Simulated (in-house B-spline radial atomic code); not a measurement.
**Dy⁴⁺: excited configurations**

How much energy does it take to promote electrons of Dy⁴⁺ to other shells? Each configuration is solved by itself and compared with the reference.

Program: in-house B-spline radial atomic code version 1. Level of theory: scalar-relativistic (spin-free one-electron X2C) BP86, spin-polarised, spherical fractional occupations, Fermi nucleus, basis-set limit. These are calculated values, not measurements, unless marked.

**1. The atom as given**

- element: dysprosium (Z = 66)
- charge: +4
- electrons: 62
- configuration: [Xe] 4f8
- Hamiltonian: scalar-relativistic (X2C)
- nucleus: Fermi, rms radius 5.222 fm

Outer shells as boxes (Hund's rule):

[Xe] 4f8
```
[Xe] core
4f [↑↓][↑ ][↑ ][↑ ][↑ ][↑ ][↑ ]
```

Where spins are not typed, each open shell is filled with up spins first.

Settings, as recorded:

```ini
Z = 66
electrons = 62.0
configuration = [Xe] 4f8
hamiltonian = x2c
method = b88,p86
spin_polarised = True
nucleus = fermi
rms_radius = 5.2218
mass_number = 164
atomic_mass = 163.929180819
speed_of_light = 137.035999084
```

The reference is known from an earlier run: -12155.354809 hartree in all. Up to eight levels, counted from the top:

```
orbital  occupation  energy (eV)  <r> (bohr)
  4d up           5      -208.96      0.6046
4d down           5      -203.50      0.6059
  5s up           1      -96.211       1.241
5s down           1      -93.670       1.256
  5p up           3      -70.280       1.414
5p down           3      -68.403       1.436
  4f up           7      -57.109      0.7544
4f down           1      -52.138      0.7756
```

**2. [Kr] 4d10 4f9 5s2 5p5**

The settings differ from step 1 so:

```diff
@@ -2,3 +2,3 @@
 electrons = 62.0
-configuration = [Xe] 4f8
+configuration = [Kr] 4d10 4f9 5s2 5p5
 hamiltonian = x2c
```

From the run's result record (rounded, not every field):

```text
{
  "status": "converged",
  "scf [iteration, energy, orbital gradient]": [
    [1, -12104.9851039, 0.862],
    [2, -12118.8605122, 1.49],
    [3, -12153.4344757, 0.272],
    [4, -12154.5424848, 0.0901],
    [5, -12154.6859696, 0.0446],
    [6, -12154.7050718, 0.0129],
    [7, -12154.7105854, 0.0031],
    [8, -12154.7107466, 9.63e-05],
    [9, -12154.7107468, 6.45e-06],
    [10, -12154.7107468, 2.52e-07]
  ],
  "energy [hartree]": {"total": -12154.7107468, "kinetic": 13339.4196256, "nuclear": -29873.601506, "coulomb": 4646.70585033, "xc": -267.234716795},
  "orbitals [hartree, bohr; first row names the columns]": [
    ["name", "occ", "eps", "<r>"],
    ["1s up", 1.0, -1968.5335, 0.020383],
    ["1s down", 1.0, -1968.5306, 0.020383],
    ["2s up", 1.0, -329.27561, 0.089073],
    ["2s down", 1.0, -329.27246, 0.089072],
    ["2p up", 3.0, -292.98962, 0.078988],
    ["2p down", 3.0, -292.98596, 0.078987],
    ["3s up", 1.0, -74.738335, 0.2342],
    ["3s down", 1.0, -74.661051, 0.23405],
    ["3p up", 3.0, -63.545007, 0.23291],
    ["3p down", 3.0, -63.467958, 0.23273],
    ["3d up", 5.0, -48.837942, 0.2122],
    ["3d down", 5.0, -48.778301, 0.21199],
    ["4s up", 1.0, -16.277691, 0.52961],
    ["4s down", 1.0, -16.108288, 0.52969],
    ["4p up", 3.0, -12.574121, 0.56038],
    ["4p down", 3.0, -12.406654, 0.56052],
    ["4d up", 5.0, -7.4574296, 0.60795],
    ["4d down", 5.0, -7.2916641, 0.60848],
    ["4f up", 7.0, -1.9138179, 0.78396],
    ["4f down", 2.0, -1.7566608, 0.79969],
    ["5s up", 1.0, -3.4712342, 1.2549],
    ["5s down", 1.0, -3.3581611, 1.2668],
    ["5p up", 3.0, -2.5388382, 1.4327],
    ["5p down", 2.0, -2.4443489, 1.4527]
  ],
  "sum_r [bohr^k]": {"-1": 465.3785, "1": 31.99504, "2": 30.52317},
  "energy_minus_base [hartree]": 0.644062447
}
```

It took 0.22 s on 1 thread, shared host.

energy_minus_base is the energy less that of the reference run.

**3. Configuration [Kr] 4d10 4f8 5s2 5p5 5f1**

The settings differ from step 2 so:

```diff
@@ -2,3 +2,3 @@
 electrons = 62.0
-configuration = [Kr] 4d10 4f9 5s2 5p5
+configuration = [Kr] 4d10 4f8 5s2 5p5 5f1
 hamiltonian = x2c
```

Main fields:

```text
{
  "status": "converged",
  "scf [iteration, energy, orbital gradient]": [
    [1, -12104.6662099, 0.862],
    [2, -12120.9757646, 1.4],
    [3, -12152.1174723, 0.244],
    [4, -12153.2690922, 0.0757],
    [5, -12153.3905217, 0.0297],
    [6, -12153.4035563, 0.0055],
    [7, -12153.4045758, 0.00181],
    [8, -12153.4046288, 6.84e-05],
    [9, -12153.404629, 5.33e-06],
    [10, -12153.404629, 3.08e-07]
  ],
  "energy [hartree]": {"total": -12153.404629, "kinetic": 13338.4722697, "nuclear": -29841.8055773, "coulomb": 4616.53578782, "xc": -266.607109186},
  "orbitals [hartree, bohr; first row names the columns]": [
    ["name", "occ", "eps", "<r>"],
    ["1s up", 1.0, -1969.022, 0.020383],
    ["1s down", 1.0, -1969.0189, 0.020383],
    ["2s up", 1.0, -329.78865, 0.089077],
    ["2s down", 1.0, -329.78486, 0.089075],
    ["2p up", 3.0, -293.49918, 0.078992],
    ["2p down", 3.0, -293.49497, 0.07899],
    ["3s up", 1.0, -75.293726, 0.23423],
    ["3s down", 1.0, -75.19437, 0.23405],
    ["3p up", 3.0, -64.099591, 0.23295],
    ["3p down", 3.0, -64.000624, 0.23272],
    ["3d up", 5.0, -49.387386, 0.21225],
    ["3d down", 5.0, -49.310859, 0.21198],
    ["4s up", 1.0, -16.817866, 0.52874],
    ["4s down", 1.0, -16.602756, 0.52889],
    ["4p up", 3.0, -13.106008, 0.55896],
    ["4p down", 3.0, -12.893853, 0.55923],
    ["4d up", 5.0, -7.9758028, 0.60456],
    ["4d down", 5.0, -7.7666591, 0.60543],
    ["4f up", 7.0, -2.3893231, 0.74747],
    ["4f down", 1.0, -2.1896535, 0.76137],
    ["5s up", 1.0, -3.8031972, 1.229],
    ["5s down", 1.0, -3.6685896, 1.2411],
    ["5p up", 3.0, -2.8307053, 1.3915],
    ["5p down", 2.0, -2.7159648, 1.4092],
    ["5f up", 1.0, -0.72299623, 3.2962]
  ],
  "sum_r [bohr^k]": {"-1": 464.8975, "1": 33.89425, "2": 40.41547},
  "energy_minus_base [hartree]": 1.95018022
}
```

It took 0.22 s on 1 thread, shared host.

**4. Configuration [Xe] 4f7 6s1**

The settings differ from step 3 so:

```diff
@@ -2,3 +2,3 @@
 electrons = 62.0
-configuration = [Kr] 4d10 4f8 5s2 5p5 5f1
+configuration = [Xe] 4f7 6s1
 hamiltonian = x2c
```

Main fields:

```text
{
  "status": "converged",
  "scf [iteration, energy, orbital gradient]": [
    [1, -12108.5700642, 0.856],
    [2, -12127.3433762, 1.17],
    [3, -12153.3093004, 0.261],
    [4, -12154.3974036, 0.0831],
    [5, -12154.4993543, 0.0209],
    [6, -12154.5085235, 0.00236],
    [7, -12154.5085568, 0.00127],
    [8, -12154.5085937, 0.000151],
    [9, -12154.5085941, 5e-06],
    [10, -12154.5085941, 1.52e-07]
  ],
  "energy [hartree]": {"total": -12154.5085941, "kinetic": 13340.2889558, "nuclear": -29834.3605874, "coulomb": 4605.94947404, "xc": -266.386436624},
  "orbitals [hartree, bohr; first row names the columns]": [
    ["name", "occ", "eps", "<r>"],
    ["1s up", 1.0, -1969.1493, 0.020383],
    ["1s down", 1.0, -1969.1482, 0.020383],
    ["2s up", 1.0, -329.96848, 0.089082],
    ["2s down", 1.0, -329.96508, 0.08908],
    ["2p up", 3.0, -293.67162, 0.078998],
    ["2p down", 3.0, -293.66907, 0.078996],
    ["3s up", 1.0, -75.541042, 0.23427],
    ["3s down", 1.0, -75.421541, 0.23405],
    ["3p up", 3.0, -64.345326, 0.233],
    ["3p down", 3.0, -64.226738, 0.23273],
    ["3d up", 5.0, -49.6264, 0.21232],
    ["3d down", 5.0, -49.535153, 0.212],
    ["4s up", 1.0, -17.040096, 0.52765],
    ["4s down", 1.0, -16.783509, 0.52787],
    ["4p up", 3.0, -13.317753, 0.55726],
    ["4p down", 3.0, -13.065233, 0.55773],
    ["4d up", 5.0, -8.172051, 0.60084],
    ["4d down", 5.0, -7.9249469, 0.60243],
    ["5s up", 1.0, -3.8251536, 1.2163],
    ["5s down", 1.0, -3.7106497, 1.2316],
    ["5p up", 3.0, -2.8333446, 1.3774],
    ["5p down", 3.0, -2.7443992, 1.3951],
    ["4f up", 7.0, -2.5514824, 0.72299],
    ["6s up", 1.0, -1.3344347, 2.6746]
  ],
  "sum_r [bohr^k]": {"-1": 464.7864, "1": 33.59769, "2": 36.81699},
  "energy_minus_base [hartree]": 0.846215074
}
```

It took 0.21 s on 1 thread, shared host.

**5. [Kr] 4d10 4f8 5s2 5p5 6s1**

The settings differ from step 4 so:

```diff
@@ -2,3 +2,3 @@
 electrons = 62.0
-configuration = [Xe] 4f7 6s1
+configuration = [Kr] 4d10 4f8 5s2 5p5 6s1
 hamiltonian = x2c
```

Main fields:

```text
{
  "status": "converged",
  "scf [iteration, energy, orbital gradient]": [
    [1, -12105.4693875, 0.866],
    [2, -12123.2168032, 1.39],
    [3, -12152.7906455, 0.255],
    [4, -12153.897009, 0.084],
    [5, -12154.0178895, 0.0276],
    [6, -12154.0296348, 0.00376],
    [7, -12154.0300452, 0.00253],
    [8, -12154.0301732, 0.000104],
    [9, -12154.0301733, 5.9e-06],
    [10, -12154.0301733, 1.8e-07]
  ],
  "energy [hartree]": {"total": -12154.0301733, "kinetic": 13339.2790395, "nuclear": -29846.7347332, "coulomb": 4620.10471864, "xc": -266.679198205},
  "orbitals [hartree, bohr; first row names the columns]": [
    ["name", "occ", "eps", "<r>"],
    ["1s up", 1.0, -1968.9544, 0.020383],
    ["1s down", 1.0, -1968.9501, 0.020383],
    ["2s up", 1.0, -329.72691, 0.089077],
    ["2s down", 1.0, -329.7225, 0.089075],
    ["2p up", 3.0, -293.43687, 0.078992],
    ["2p down", 3.0, -293.43205, 0.078991],
    ["3s up", 1.0, -75.236966, 0.23423],
    ["3s down", 1.0, -75.137749, 0.23405],
    ["3p up", 3.0, -64.042736, 0.23295],
    ["3p down", 3.0, -63.943892, 0.23273],
    ["3d up", 5.0, -49.330224, 0.21225],
    ["3d down", 5.0, -49.253655, 0.21199],
    ["4s up", 1.0, -16.760318, 0.52872],
    ["4s down", 1.0, -16.545354, 0.52885],
    ["4p up", 3.0, -13.048287, 0.55895],
    ["4p down", 3.0, -12.836089, 0.55918],
    ["4d up", 5.0, -7.9181431, 0.60458],
    ["4d down", 5.0, -7.7085574, 0.60537],
    ["4f up", 7.0, -2.3328884, 0.74849],
    ["4f down", 1.0, -2.1323066, 0.7623],
    ["5s up", 1.0, -3.7498461, 1.2306],
    ["5s down", 1.0, -3.613346, 1.2429],
    ["5p up", 3.0, -2.7800235, 1.3961],
    ["5p down", 2.0, -2.6636661, 1.4131],
    ["6s up", 1.0, -1.3237359, 2.6942]
  ],
  "sum_r [bohr^k]": {"-1": 464.9736, "1": 33.32503, "2": 36.28144},
  "energy_minus_base [hartree]": 1.32463591
}
```

It took 0.23 s on 1 thread, shared host.

**6. 1s2 2s2 2p6 3s2 3p6 3d10 4s2 4p6 4d10 4f1,6 5s2 5p6 6f1,0**

In configurations, two counts after a shell (as in p1,2) give the electrons with spin up and with spin down.

The settings differ from step 5 so:

```diff
@@ -2,3 +2,3 @@
 electrons = 62.0
-configuration = [Kr] 4d10 4f8 5s2 5p5 6s1
+configuration = 1s2 2s2 2p6 3s2 3p6 3d10 4s2 4p6 4d10 4f1,6 5s2 5p6 6f1,0
 hamiltonian = x2c
```

Main fields:

```text
{
  "status": "converged",
  "scf [iteration, energy, orbital gradient]": [
    [1, -12107.3592782, 0.846],
    [2, -12126.553645, 1.16],
    [3, -12152.2390078, 0.263],
    [4, -12153.2792442, 0.0844],
    [5, -12153.3913384, 0.0207],
    [6, -12153.395381, 0.00245],
    [7, -12153.3953779, 0.000973],
    [8, -12153.3954139, 0.000108],
    [9, -12153.3954159, 3.5e-05],
    [10, -12153.3954159, 1.08e-05],
    [11, -12153.3954159, 6.51e-07]
  ],
  "energy [hartree]": {"total": -12153.3954159, "kinetic": 13339.0184885, "nuclear": -29820.4318512, "coulomb": 4594.0429272, "xc": -266.024980402},
  "orbitals [hartree, bohr; first row names the columns]": [
    ["name", "occ", "eps", "<r>"],
    ["1s up", 1.0, -1969.3538, 0.020383],
    ["1s down", 1.0, -1969.3539, 0.020383],
    ["2s up", 1.0, -330.16698, 0.08908],
    ["2s down", 1.0, -330.16898, 0.089081],
    ["2p up", 3.0, -293.87107, 0.078996],
    ["2p down", 3.0, -293.87251, 0.078997],
    ["3s up", 1.0, -75.637996, 0.23408],
    ["3s down", 1.0, -75.722736, 0.23424],
    ["3p up", 3.0, -64.443105, 0.23276],
    ["3p down", 3.0, -64.527192, 0.23296],
    ["3d up", 5.0, -49.747632, 0.21204],
    ["3d down", 5.0, -49.812251, 0.21227],
    ["4s up", 1.0, -17.018712, 0.52779],
    ["4s down", 1.0, -17.200538, 0.52762],
    ["4p up", 3.0, -13.299424, 0.55758],
    ["4p down", 3.0, -13.478267, 0.55723],
    ["4d up", 5.0, -8.1575886, 0.60199],
    ["4d down", 5.0, -8.3323562, 0.60081],
    ["4f up", 1.0, -2.5486215, 0.73614],
    ["4f down", 6.0, -2.7105201, 0.7225],
    ["5s up", 1.0, -3.9104061, 1.227],
    ["5s down", 1.0, -3.9863592, 1.2141],
    ["5p up", 3.0, -2.9363957, 1.3863],
    ["5p down", 3.0, -2.9907862, 1.3688],
    ["6f up", 1.0, -0.488929, 5.8225]
  ],
  "sum_r [bohr^k]": {"-1": 464.5741, "1": 36.69367, "2": 67.25357},
  "energy_minus_base [hartree]": 1.95939331
}
```

Run time: 0.25 s. Hardware: 1 thread, shared host.

**7. 1s2 2s2 2p6 3s2 3p6 3d10 4s2 4p6 4d4,5 4f7,1 5s2 5p6 6f1,0**

The settings differ from step 6 so:

```diff
@@ -2,3 +2,3 @@
 electrons = 62.0
-configuration = 1s2 2s2 2p6 3s2 3p6 3d10 4s2 4p6 4d10 4f1,6 5s2 5p6 6f1,0
+configuration = 1s2 2s2 2p6 3s2 3p6 3d10 4s2 4p6 4d4,5 4f7,1 5s2 5p6 6f1,0
 hamiltonian = x2c
```

Main fields:

```text
{
  "status": "converged",
  "scf [iteration, energy, orbital gradient]": [
    [1, -12092.3292783, 0.913],
    [2, -12115.5687905, 1.28],
    [3, -12146.2863366, 0.295],
    [4, -12147.6233964, 0.0952],
    [5, -12147.7656955, 0.0244],
    [6, -12147.7713366, 0.00192],
    [7, -12147.771316, 0.000583],
    [8, -12147.7713245, 0.000176],
    [9, -12147.7713262, 1.47e-05],
    [10, -12147.7713262, 9.84e-06],
    [11, -12147.7713262, 1.59e-06],
    [12, -12147.7713262, 1.13e-07]
  ],
  "energy [hartree]": {"total": -12147.7713262, "kinetic": 13333.2753226, "nuclear": -29803.3940318, "coulomb": 4588.08521298, "xc": -265.737829985},
  "orbitals [hartree, bohr; first row names the columns]": [
    ["name", "occ", "eps", "<r>"],
    ["1s up", 1.0, -1969.6171, 0.020383],
    ["1s down", 1.0, -1969.6176, 0.020383],
    ["2s up", 1.0, -330.39231, 0.089071],
    ["2s down", 1.0, -330.41218, 0.089071],
    ["2p up", 3.0, -294.10709, 0.078987],
    ["2p down", 3.0, -294.12311, 0.078987],
    ["3s up", 1.0, -75.829067, 0.23417],
    ["3s down", 1.0, -75.735856, 0.23399],
    ["3p up", 3.0, -64.635046, 0.23287],
    ["3p down", 3.0, -64.543886, 0.23266],
    ["3d up", 5.0, -49.930936, 0.21215],
    ["3d down", 5.0, -49.870234, 0.21187],
    ["4s up", 1.0, -17.256855, 0.52728],
    ["4s down", 1.0, -17.084112, 0.52741],
    ["4p up", 3.0, -13.532532, 0.55674],
    ["4p down", 3.0, -13.362566, 0.55698],
    ["4d up", 4.0, -8.3840403, 0.59984],
    ["4d down", 5.0, -8.2171567, 0.60072],
    ["4f up", 7.0, -2.7506371, 0.71852],
    ["4f down", 1.0, -2.5882236, 0.73026],
    ["5s up", 1.0, -4.0028412, 1.2121],
    ["5s down", 1.0, -3.9179283, 1.2234],
    ["5p up", 3.0, -3.0045508, 1.3666],
    ["5p down", 3.0, -2.9389482, 1.3814],
    ["6f up", 1.0, -0.49256841, 5.7767]
  ],
  "sum_r [bohr^k]": {"-1": 464.3166, "1": 36.69283, "2": 66.67745},
  "energy_minus_base [hartree]": 7.58348302
}
```

Run time: 0.26 s. Hardware: 1 thread, shared host.

**8. Energies above the reference**

| net move | configuration | 2|M_S|+1 | energy above the reference (eV) | largest <r> (bohr) |
| --- | --- | --- | --- | --- |
| 5p → 4f | [Kr] 4d10 4f9 5s2 5p5 | 7 | 17.526 | 1.45 |
| 4f → 6s | [Xe] 4f7 6s1 | 9 | 23.027 | 2.67 |
| 5p → 6s | [Kr] 4d10 4f8 5s2 5p5 6s1 | 9 | 36.045 | 2.69 |
| 5p → 5f | [Kr] 4d10 4f8 5s2 5p5 5f1 | 9 | 53.067 | 3.30 |
| 4f → 6f, spins typed | 1s2 2s2 2p6 3s2 3p6 3d10 4s2 4p6 4d10 4f1,6 5s2 5p6 6f1,0 | 5 | 53.318 | 5.82 |
| 4d → 6f, spins typed | 1s2 2s2 2p6 3s2 3p6 3d10 4s2 4p6 4d4,5 4f7,1 5s2 5p6 6f1,0 | 7 | 206.36 | 5.78 |

What this shows: The lowest of them is 5p → 4f at 17.526 eV and the highest 4d → 6f, spins typed at 206.36 eV. 1 of them lies more than 60 % above minus the reference's highest level (52.138 eV), in the range where a state can decay by emitting an electron. The reference has 2|M_S|+1 = 7; 4 of the configurations differ from it in spin. These are spherical averages at the typed spins, not spectroscopic levels.
